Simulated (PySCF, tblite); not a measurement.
# C₄H₁₁GeNO₂: geometry, infrared bands and NMR shifts

Aim: predict the infrared bands and NMR shifts of C₄H₁₁GeNO₂ (`O=C(O)CCC[NH][GeH3]`).

Programs: tblite 0.8.0 and PySCF 2.14.0, with density-fitted response routines of our own. Each step states its level of theory. These are calculated values for one molecule in the gas phase, unless marked as measured. Atoms are numbered from 0 throughout.

### Step 1. The starting structure

19 atoms, charge 0, multiplicity 1; geometry from: force field or distance geometry start.

Bonds of the start (Å): O0–C1 1.25, C1–O2 1.39, C1–C3 1.48, C3–C4 1.53, C4–C5 1.50, C5–N6 1.47, N6–Ge7 1.90, O2–H8 1.02, C3–H9 1.10, C3–H10 1.13, C4–H11 1.12, C4–H12 1.10, C5–H13 1.11, C5–H14 1.12, N6–H15 1.06, Ge7–H16 1.53, Ge7–H17 1.53, Ge7–H18 1.57.

### Step 2. Relaxing the molecule with GFN2-xTB

The job: settings as JSON, then the geometry in Å.

```
{"job": {"kind": "relax", "xc": "GFN2-xTB", "basis": "xTB"}, "charge": 0, "multiplicity": 1}
O     -3.264400    -0.978900    -0.985400
C     -2.940800     0.103900    -0.439900
O     -3.905900     1.018300    -0.050200
C     -1.533900     0.474100    -0.149000
C     -0.548500    -0.610900    -0.584500
C      0.793200    -0.043700    -0.211700
N      1.916800    -0.922200    -0.558900
Ge     3.412500     0.070400     0.051900
H     -4.874500     0.772800    -0.248200
H     -1.262000     1.389000    -0.688400
H     -1.385100     0.605600     0.966400
H     -0.611500    -0.815000    -1.686400
H     -0.674500    -1.549100    -0.018600
H      0.835600     0.268700     0.855600
H      0.958200     0.894000    -0.798200
H      1.873000    -1.828400    -0.010400
H      4.691400    -0.374100    -0.663300
H      3.464300    -0.016000     1.578400
H      3.046600     1.550700    -0.321300
```

On the command line:

```bash
> OMP_NUM_THREADS=1 python probes_run.py task.json out
```

This one command runs all jobs of the session in turn.

**Question.** This job is followed by: GFN2-xTB harmonic vibrations, gas phase; GIAO PBE0/pcSseg-1 NMR shielding, non-relativistic, gas phase. Predict these results of the whole session: strongest single infrared mode (GFN2-xTB); zero-point energy (GFN2-xTB); 13C shifts against TMS (PBE0/pcSseg-1); 1H shifts against TMS (PBE0/pcSseg-1, means over atoms taken as alike); 17O shifts against H2O (PBE0/pcSseg-1); 15N shifts against NH3 (PBE0/pcSseg-1); 73Ge shifts against GeMe4 (PBE0/pcSseg-1); surface potential, least and greatest.

The runs gave:

```
                                                              quantity                                    value
                             strongest single infrared mode (GFN2-xTB)                    2091 cm⁻¹, 456 km/mol
                                          zero-point energy (GFN2-xTB)                            90.3 kcal/mol
                                13C shifts against TMS (PBE0/pcSseg-1)              177.8, 51.7, 34.3, 32.7 ppm
1H shifts against TMS (PBE0/pcSseg-1, means over atoms taken as alike)  6.11, 4.39, 2.80, 2.25, 1.85, -0.50 ppm
                                17O shifts against H2O (PBE0/pcSseg-1)                         435.8, 211.0 ppm
                                15N shifts against NH3 (PBE0/pcSseg-1)                                 20.3 ppm
                             73Ge shifts against GeMe4 (PBE0/pcSseg-1)                                 -140 ppm
                                 surface potential, least and greatest                       -1.59 V and 2.28 V
```

Over 135 steps the energy fell by 0.855 eV; of the close pairs, N6–Ge7 changed most, 1.896 to 1.805 Å. No mode is imaginary among the 51: a minimum at this level. The strongest single mode, at 2091 cm⁻¹, moves mainly H16. GFN2-xTB is a fitted tight-binding method: band positions and strengths are rough. Its intensities can rank the bands wrongly. At PBE0/pcSseg-1: The widest tensor belongs to O0: span 646 ppm, with a paramagnetic part of -503 ppm. Spin-orbit coupling is left out, which matters for shieldings and couplings at and beside the heavy atoms.

Wall time with 19 atoms in the input: PBE0/pcSseg-1 NMR shielding in PySCF, 47 s, on one thread of Intel Xeon 6975P-C. The hosts were shared, so the times are rough.
